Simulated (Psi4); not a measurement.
**TPSS/def2-SVP (core potential, sweep point 2) run of F2OTe (TeOF2)**

Aim: the vertical electron affinity of F2OTe (TeOF2) at TPSS/def2-SVP (core potential, sweep point 2), from 2 runs. 

Program for the calculation: Psi4 1.11.

### Step 1. The structure to begin with

F2OTe has 4 atoms, charge 0, and is taken as a singlet. As SMILES, `O=[Te](F)F`. The shape comes from GFN2-xTB, which is rough for such elements, and wasn't checked as a minimum.

Bond lengths: Te1–O2 1.729 Å, Te1–F3 1.955 Å, Te1–F4 1.955 Å. Angles: O2–Te1–F3 100.5°, O2–Te1–F4 100.6°, F3–Te1–F4 86.2°.

### Step 2. The energy at TPSS/def2-SVP (core potential, sweep point 2)

calc.in reads:

```
memory 1.6 GB

molecule geom {
  Te     0.22183495     0.00512116     1.37271595
  O      3.07072936    -0.05650281    -0.22578448
  F     -1.60027677     2.54931613    -0.59118192
  F     -1.69226864    -2.49793448    -0.55576845
  units bohr
  symmetry c1
}

set {
  basis                def2-SVP
  reference            rks
  puream               true
  scf_type             pk
  dft_radial_points    99
  dft_spherical_points 590
}

result, w = energy("tpss", return_wfn=True)
print_variables()
```

The run is started by

```console
$ psi4 calc.in calc.out -n 1
```

calc.out, cut to the lines that bear on the results:

```text
[...]
    !!!  WARNING: ECP capability is in beta. Please check occupations closely.  !!!
[...]
  Running in c1 symmetry.
[...]
  Nuclear repulsion =  218.598089581660133
[...]
  Multiplicity = 1
[...]
  Nalpha       = 25
  Nbeta        = 25
[...]
    Number of basis functions: 68
[...]
   @RKS iter   1:  -542.29585699699726   -2.05479e+00   1.27444e-02 DIIS/ADIIS
[...]
   @RKS iter  11:  -542.59168160116496   -9.96961e-08   7.41999e-07 DIIS
[...]
 Multipole Moments:
 ------------------------------------------------------------------------------------
     Multipole            Electronic (a.u.)      Nuclear  (a.u.)        Total (a.u.)
 ------------------------------------------------------------------------------------
 L = 1.  Multiply by 2.5417464519 to convert [e a0] to [Debye]
 Dipole X            :          3.7904731           -3.9248896           -0.1344165
 Dipole Y            :          0.0802501           -0.0672482            0.0130020
 Dipole Z            :         22.3896723          -20.7617934            1.6278788
 Magnitude           :                                                    1.6334706
[...]
```

Run time: 11 s. Hardware: 1 thread of Intel Xeon 6975P-C (Granite Rapids), shared host; peak memory 1.1 GiB.

### Step 3. The doublet anion, same level

f2ote.inp reads:

```
memory 1600 mb

molecule {
  -1 2
  Te     0.22183495     0.00512116     1.37271595
  O      3.07072936    -0.05650281    -0.22578448
  F     -1.60027677     2.54931613    -0.59118192
  F     -1.69226864    -2.49793448    -0.55576845
  units bohr
  symmetry c1
}

set {
  reference            uks
  puream               true
  scf_type             pk
  dft_radial_points    99
  dft_spherical_points 590
  maxiter              100
}

energy('tpss/def2-SVP')
```

The run is started by

```console
$ psi4 f2ote.inp f2ote.out -n 1
```

f2ote.out, cut to the lines that bear on the results:

```text
[...]
    !!!  WARNING: ECP capability is in beta. Please check occupations closely.  !!!
[...]
  Running in c1 symmetry.
[...]
  Nuclear repulsion =  218.598089581660133
[...]
  Multiplicity = 2
[...]
  Nalpha       = 26
  Nbeta        = 25
[...]
    Number of basis functions: 68
[...]
   @UKS iter   1:  -542.23091048373533   -1.98984e+00   1.41704e-02 ADIIS/DIIS
[...]
   @UKS iter  11:  -542.59679363374505   -2.58592e-08   1.82059e-07 DIIS
[...]
   @S^2 Observed:                7.516090303E-01
[...]
  @UKS Final Energy:  -542.59679363374505
   => Energetics <=
    Nuclear Repulsion Energy =            218.5980895816601333
    One-Electron Energy =               -1297.6651267354627635
    Two-Electron Energy =                 587.1096511439735650
    DFT Exchange-Correlation Energy =     -50.6394076239159929
    Empirical Dispersion Energy =           0.0000000000000000
    VV10 Nonlocal Energy =                  0.0000000000000000
    Total Energy =                       -542.5967936337450510
[...]
 Multipole Moments:
 ------------------------------------------------------------------------------------
     Multipole            Electronic (a.u.)      Nuclear  (a.u.)        Total (a.u.)
 ------------------------------------------------------------------------------------
 L = 1.  Multiply by 2.5417464519 to convert [e a0] to [Debye]
 Dipole X            :          3.5352306           -3.9248896           -0.3896590
 Dipole Y            :          0.0827588           -0.0672482            0.0155106
 Dipole Z            :         22.0532604          -20.7617934            1.2914670
 Magnitude           :                                                    1.3490595
[...]
```

It took 17 s on 1 thread of Intel Xeon 6975P-C (Granite Rapids), shared host; peak memory 1.1 GiB.

### Step 4. Summary of results

Level: TPSS/def2-SVP (core potential, sweep point 2).

| quantity | value |
| --- | --- |
| singlet F2OTe: total energy | -542.59168 Eh |
| singlet F2OTe: dipole moment | 4.15 D |
| singlet F2OTe: HOMO energy | -7.76 eV |
| singlet F2OTe: LUMO energy | -3.51 eV |
| singlet F2OTe: HOMO–LUMO gap | 4.25 eV |
| doublet anion: total energy | -542.59679 Eh |
| doublet anion: HOMO energy (highest over α and β) | 3.23 eV |
| doublet anion: LUMO energy (lowest over α and β) | 4.33 eV |
| doublet anion: ⟨S²⟩ | 0.752 |
| vertical electron affinity (to the doublet anion) | 0.139 eV |

What this shows: At fixed nuclei the extra electron is bound by 0.14 eV (3.2 kcal/mol). The basis has no diffuse functions, so the error can pass this value. The HOMO of this anion lies above zero, so its frontier levels hang on the basis. The HOMO (doublet anion) lies at positive energy, 3.23 eV, as semi-local functionals often give for anions: either the electron is unbound or self-interaction and a compact basis push the level up; values depend on the basis.
